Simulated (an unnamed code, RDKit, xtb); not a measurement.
# C6H4O2: which of the isomers drawn lies lowest?, part 2 of 2

Which of a sample of isomers of C6H4O2 is the most stable in the gas at 298.15 K, and what are its properties? The sample is small against all isomers, and the most stable one of this formula need not be in it.

xtb, the unnamed code and PySCF; isolated molecules.

## (7) Are they minima? Harmonic frequencies

The lowest few in one piece go on as finalists. In this search the thermal terms come from GFN2-xTB at its own nearest minimum. The first, c322a:

Contents of start.xyz:

```xyz
12
c322a
C      1.173136    -0.889501     0.297493
C     -0.152271    -1.549505     0.137416
C     -1.297032    -0.912192     0.442978
C     -1.296919     0.485561     0.957011
C      0.028473     1.145678     1.116768
C      1.173232     0.508365     0.811203
O      2.210158    -1.466895     0.020889
O     -2.333897     1.062693     1.234308
H     -0.129772    -2.574971    -0.240923
H     -2.280024    -1.377866     0.332973
H      0.005967     2.171187     1.494992
H      2.156218     0.974082     0.921083
```

On the command line:

```console
$ xtb start.xyz --gfn 2 --ohess tight
```

Output, cut to the lines that bear on the results:

```text
* xtb version 6.7.1
[...]
          :  # basis functions                  36          :
[...]
          :  # electrons                        40          :
[...]
          :  Hamiltonian                  GFN2-xTB          :
[...]
          :  net charge                          0          :
          :  unpaired electrons                  0          :
[...]
   *** convergence criteria satisfied after 11 iterations ***
[...]
   *** GEOMETRY OPTIMIZATION CONVERGED AFTER 5 ITERATIONS ***
[...]
   *** convergence criteria satisfied after 3 iterations ***
[...]
         ::                     SUMMARY                     ::
         :::::::::::::::::::::::::::::::::::::::::::::::::::::
         :: total energy             -22.941090288007 Eh    ::
         :: gradient norm              0.000345606424 Eh/a0 ::
         :: HOMO-LUMO gap              1.402258947448 eV    ::
         ::.................................................::
         :: SCC energy               -23.255399566846 Eh    ::
         :: -> isotropic ES            0.044440311739 Eh    ::
         :: -> anisotropic ES         -0.000246746034 Eh    ::
         :: -> anisotropic XC          0.007574432661 Eh    ::
         :: -> dispersion             -0.008929085421 Eh    ::
         :: repulsion energy           0.314309278839 Eh    ::
         :: add. restraining           0.000000000000 Eh    ::
         :: total charge               0.000000000000 e     ::
         :::::::::::::::::::::::::::::::::::::::::::::::::::::
[...]
        20        2.0000           -0.4151841             -11.2977 (HOMO)
        21                         -0.3636520              -9.8955 (LUMO)
[...]
molecular dipole:
                 x           y           z       tot (Debye)
 q only:       -0.000       0.000      -0.000
   full:       -0.000       0.000      -0.000       0.001
molecular quadrupole (traceless):
[...]
          | TOTAL ENERGY              -22.941090288015 Eh   |
          | TOTAL ENTHALPY            -22.851794725683 Eh   |
          | TOTAL FREE ENERGY         -22.888931585367 Eh   |
          | GRADIENT NORM               0.000345718109 Eh/α |
[...]
```

## (8) Zero-point energy and free-energy terms

As xtb prints them, at 298.15 K, with its own treatment of low modes:

| label | SMILES | spin | lowest mode (cm⁻¹) | zero-point (kcal/mol) | G − E (kcal/mol) |
| --- | --- | --- | --- | --- | --- |
| c322a | O=C1C=CC(=O)C=C1 | singlet | 63 | 51.3 | 32.7 |
| c984a | C#CC1=CC(=O)OC1 | singlet | 116 | 50.6 | 31.0 |
| c712a | C#CC1=CCC(=O)O1 | singlet | 123 | 50.4 | 30.8 |

## (9) The final energy

Each finalist gets a single point at CCSD(T)/def2-SVP + MP2/def2-TZVPP - MP2/def2-SVP.

c322a, CCSD(T)/def2-SVP:

Contents of input.yaml:

```yaml
crystal:
  periodic: [false, false, false]
  atoms:
    - symbol: C
      position_ang: [1.173136, -0.889501, 0.297493]
    - symbol: C
      position_ang: [-0.152271, -1.549505, 0.137416]
    - symbol: C
      position_ang: [-1.297032, -0.912192, 0.442978]
    - symbol: C
      position_ang: [-1.296919, 0.485561, 0.957011]
    - symbol: C
      position_ang: [0.028473, 1.145678, 1.116768]
    - symbol: C
      position_ang: [1.173232, 0.508365, 0.811203]
    - symbol: O
      position_ang: [2.210158, -1.466895, 0.020889]
    - symbol: O
      position_ang: [-2.333897, 1.062693, 1.234308]
    - symbol: H
      position_ang: [-0.129772, -2.574971, -0.240923]
    - symbol: H
      position_ang: [-2.280024, -1.377866, 0.332973]
    - symbol: H
      position_ang: [0.005967, 2.171187, 1.494992]
    - symbol: H
      position_ang: [2.156218, 0.974082, 0.921083]
basis:
  gaussian:
    orbitals: def2-SVP
total_charge: 0
correlation:
  method: ccsd_t
  frozen_orbitals: {O: 1, C: 1, H: 0}
```

On the command line:

```console
$ dft run input.yaml --threads 4 --pin off --max-ram 7830MiB --events-out events.jsonl --progress --plain --runs-dir runs
```

Output, cut to the lines that bear on the results:

```text
Warning: RAYON_NUM_THREADS=4 ignored (pool sized by the plan → 4); use --threads N
Functional definition: HF
  name "HF"
[...]
1342 factors; integrals over basis functions are off by at most 1.5e-3 eV
[...]
mean field -10311.43540621 eV, -378.9382618364 hartree, gradient 2.7e-6 eV, S^2 0.000000; 0 other end points of the search recorded, 0 dependent functions left out; unrestricted orbitals would lower it
8 core orbitals not correlated: weight in the atoms' cores, before any rotation towards them, 1.000 or more for the frozen orbitals, at most 0.000 for the correlated occupied ones
reference -10311.43540621 eV, -378.9382618364 hartree; 20, 20 occupied and 104, 104 virtual orbitals, 1342 factors
second order -30.31898853 eV of doubles, -0.00000000 eV of singles
cycle   1  -30.20290623 eV  change    1.2e-1 eV  update   1.5e-1
[...]
cycle  12  -31.37110078 eV  change   -5.8e-6 eV  update   6.3e-6
perturbative correction -1.30678161 eV, -0.0480233384 hartree
Total energy: -10344.11328861 eV, -380.1391518645 hartree
```

Run time: 21 s. Hardware: 4 threads of Arm Neoverse V1, shared host; peak memory 1 GiB.

## (10) c322a at MP2/def2-TZVPP

Contents of input.yaml:

```yaml
crystal:
  periodic: [false, false, false]
  atoms:
    - {symbol: C, position_ang: [1.173136, -0.889501, 0.297493]}
    - {symbol: C, position_ang: [-0.152271, -1.549505, 0.137416]}
    - {symbol: C, position_ang: [-1.297032, -0.912192, 0.442978]}
    - {symbol: C, position_ang: [-1.296919, 0.485561, 0.957011]}
    - {symbol: C, position_ang: [0.028473, 1.145678, 1.116768]}
    - {symbol: C, position_ang: [1.173232, 0.508365, 0.811203]}
    - {symbol: O, position_ang: [2.210158, -1.466895, 0.020889]}
    - {symbol: O, position_ang: [-2.333897, 1.062693, 1.234308]}
    - {symbol: H, position_ang: [-0.129772, -2.574971, -0.240923]}
    - {symbol: H, position_ang: [-2.280024, -1.377866, 0.332973]}
    - {symbol: H, position_ang: [0.005967, 2.171187, 1.494992]}
    - {symbol: H, position_ang: [2.156218, 0.974082, 0.921083]}
basis:
  gaussian:
    orbitals: def2-TZVPP
total_charge: 0
correlation:
  method: mp2
  frozen_orbitals: {O: 1, C: 1, H: 0}
```

On the command line:

```console
$ dft run input.yaml --threads 4 --pin off --max-ram 7830MiB --events-out events.jsonl --progress --plain --runs-dir runs
```

Output:

```text
Warning: RAYON_NUM_THREADS=4 ignored (pool sized by the plan → 4); use --threads N
[... 2 set-up lines as earlier in the session ...]
  exchange = exact_x
  correlation = 0
1906 factors; integrals over basis functions are off by at most 8.6e-4 eV
mean field evaluation 1: about -10317.2151 eV, gradient 5.0e1 eV
mean field evaluation 2: about -10317.6497 eV, gradient 5.0e1 eV
mean field evaluation 4: about -10323.1992 eV, gradient 7.1e0 eV
mean field evaluation 8: about -10323.3696 eV, gradient 5.9e-1 eV
mean field evaluation 16: about -10323.3723 eV, gradient 3.9e-6 eV
mean field -10323.37233226 eV, -379.3769357773 hartree, gradient 3.9e-6 eV, S^2 0.000000; 0 other end points of the search recorded, 0 dependent functions left out; unrestricted orbitals would lower it
8 core orbitals not correlated: weight in the atoms' cores, before any rotation towards them, 1.000 or more for the frozen orbitals, at most 0.000 for the correlated occupied ones
reference -10323.37233226 eV, -379.3769357773 hartree; 20, 20 occupied and 276, 276 virtual orbitals, 1906 factors
second order -37.25823741 eV of doubles, -0.00000000 eV of singles
Total energy: -10360.63056966 eV, -380.7461507476 hartree
```

Wall time 7.8 s (4 threads of Arm Neoverse V1, shared host); peak memory 0.99 GiB.

## (11) c984a at CCSD(T)/def2-SVP

Contents of input.yaml:

```yaml
crystal:
  periodic: [false, false, false]
  atoms:
    - symbol: C
      position_ang: [1.237599, -1.615193, -1.576345]
    - symbol: C
      position_ang: [0.652788, -1.072803, -0.660463]
    - symbol: C
      position_ang: [0.005533, -0.408872, 0.412470]
    - symbol: C
      position_ang: [-1.181891, -0.678813, 0.992887]
    - symbol: C
      position_ang: [-1.421200, 0.304878, 2.078036]
    - symbol: C
      position_ang: [0.604775, 0.793633, 1.114180]
    - symbol: O
      position_ang: [-2.349106, 0.411137, 2.827462]
    - symbol: O
      position_ang: [-0.336415, 1.151666, 2.107680]
    - symbol: H
      position_ang: [1.745111, -2.103726, -2.387780]
    - symbol: H
      position_ang: [-1.886581, -1.470825, 0.748033]
    - symbol: H
      position_ang: [0.760374, 1.637197, 0.419014]
    - symbol: H
      position_ang: [1.575346, 0.552410, 1.582019]
basis:
  gaussian: {orbitals: def2-SVP}
correlation: {method: ccsd_t, frozen_orbitals: {O: 1, C: 1, H: 0}}
```

On the command line:

```console
$ dft run input.yaml --threads 4 --pin off --max-ram 7830MiB --events-out events.jsonl --progress --plain --runs-dir runs
```

Output, cut to the lines that bear on the results:

```text
Warning: RAYON_NUM_THREADS=4 ignored (pool sized by the plan → 4); use --threads N
[... 2 set-up lines as earlier in the session ...]
[...]
1342 factors; integrals over basis functions are off by at most 1.3e-3 eV
[...]
mean field -10310.38724064 eV, -378.8997424622 hartree, gradient 2.4e-6 eV, S^2 0.000000; 0 other end points of the search recorded, 0 dependent functions left out; unrestricted orbitals would lower it
8 core orbitals not correlated: weight in the atoms' cores, before any rotation towards them, 1.000 or more for the frozen orbitals, at most 0.000 for the correlated occupied ones
reference -10310.38724064 eV, -378.8997424622 hartree; 20, 20 occupied and 104, 104 virtual orbitals, 1342 factors
second order -30.43528240 eV of doubles, -0.00000000 eV of singles
cycle   1  -30.22071917 eV  change    2.1e-1 eV  update   1.5e-1
[...]
cycle  10  -31.37500384 eV  change   -5.0e-5 eV  update   3.6e-5
perturbative correction -1.28111512 eV, -0.0470801122 hartree
Total energy: -10343.04335960 eV, -380.0998326987 hartree
```

It took 20 s on 4 threads of Arm Neoverse V1, shared host; peak memory 1 GiB.

For c322a, c984a, c712a the log finds that unrestricted Hartree-Fock orbitals lie lower, a sign to watch the closed-shell reference there.

## (12) Free energies and the winner

Energies in kcal/mol from c322a; G adds the thermal terms to the CCSD(T)/def2-SVP + MP2/def2-TZVPP - MP2/def2-SVP energy. The columns left of the relaxed level are at the tight-binding geometries.

| label | SMILES | spin | GFN2-xTB | HF/STO-3G | r2SCAN-D4/def2-SVP | B3LYP/def2-SVP | HF/def2-SVP | MP2/def2-SVP | CCSD(T)/def2-SVP + MP2/def2-TZVPP - MP2/def2-SVP | G | share at equilibrium | T1 |
| --- | --- | --- | --- | --- | --- | --- | --- | --- | --- | --- | --- | --- |
| c322a | O=C1C=CC(=O)C=C1 | singlet | 0.0 | 0.0 | 0.0 | 0.0 | 0.0 | 0.0 | 0.0 | 0.0 | 100.0 % | 0.016 |
| c984a | C#CC1=CC(=O)OC1 | singlet | 2.4 | 12.3 | 24.6 | 24.4 | 24.2 | 21.5 | 22.6 | 20.8 | < 0.1 % | 0.016 |
| c712a | C#CC1=CCC(=O)O1 | singlet | 1.6 | 11.6 | 29.3 | 28.4 | 29.9 | 25.0 | 27.0 | 25.1 | < 0.1 % | 0.015 |

Lowest found: c322a, `O=C1C=CC(=O)C=C1`, a singlet. Bond lengths: C1–C2 1.489 Å, C2–C3 1.345 Å, C3–C4 1.489 Å, C4–C5 1.489 Å, C1–C6 1.489 Å, C5–C6 1.345 Å, C1–O7 1.219 Å, C4–O8 1.219 Å, C2–H9 1.093 Å, C3–H10 1.093 Å, C5–H11 1.093 Å, C6–H12 1.093 Å. Some angles: C1–C2–C3 121.5°, C2–C1–C6 116.9°, C2–C1–O7 121.5°, C6–C1–O7 121.5°, C2–C3–C4 121.5°, C3–C4–C5 116.9°, C3–C4–O8 121.5°, C5–C4–O8 121.5°, C4–C5–C6 121.5°, C1–C6–C5 121.5°.

```xyz
12

C     1.1731   -0.8895    0.2975
C    -0.1523   -1.5495    0.1374
C    -1.2970   -0.9122    0.4430
C    -1.2969    0.4856    0.9570
C     0.0285    1.1457    1.1168
C     1.1732    0.5084    0.8112
O     2.2102   -1.4669    0.0209
O    -2.3339    1.0627    1.2343
H    -0.1298   -2.5750   -0.2409
H    -2.2800   -1.3779    0.3330
H     0.0060    2.1712    1.4950
H     2.1562    0.9741    0.9211
```

## (13) Results

This closing draws on all 2 parts.

```
                                 quantity                                                                    value
                   lowest structure found                                                O=C1C=CC(=O)C=C1, singlet
                            next finalist                      C#CC1=CC(=O)OC1, singlet, 20.8 kcal/mol higher in G
share at equilibrium, among the finalists                                                                  100.0 %
                                   funnel  29 starts, 29 minima at GFN2-xTB, 7 screening runs, 3 relaxed, 3 ranked
```

What this shows: `O=C1C=CC(=O)C=C1` comes out lowest. Among the finalists first place is clear (20.8 kcal/mol); structures outside the list aren't covered. GFN2-xTB, HF/STO-3G, r2SCAN-D4/def2-SVP, B3LYP/def2-SVP, HF/def2-SVP and MP2/def2-SVP already put its bonding pattern lowest among the structures in one piece. The search is not exhaustive (a finite list of starts, one conformer a finalist), so a lower isomer can't be ruled out. Patterns outside the rules of the enumeration were met only by chance. The lowest isomer need not be the one that is made and kept in a bottle, which depends on barriers.
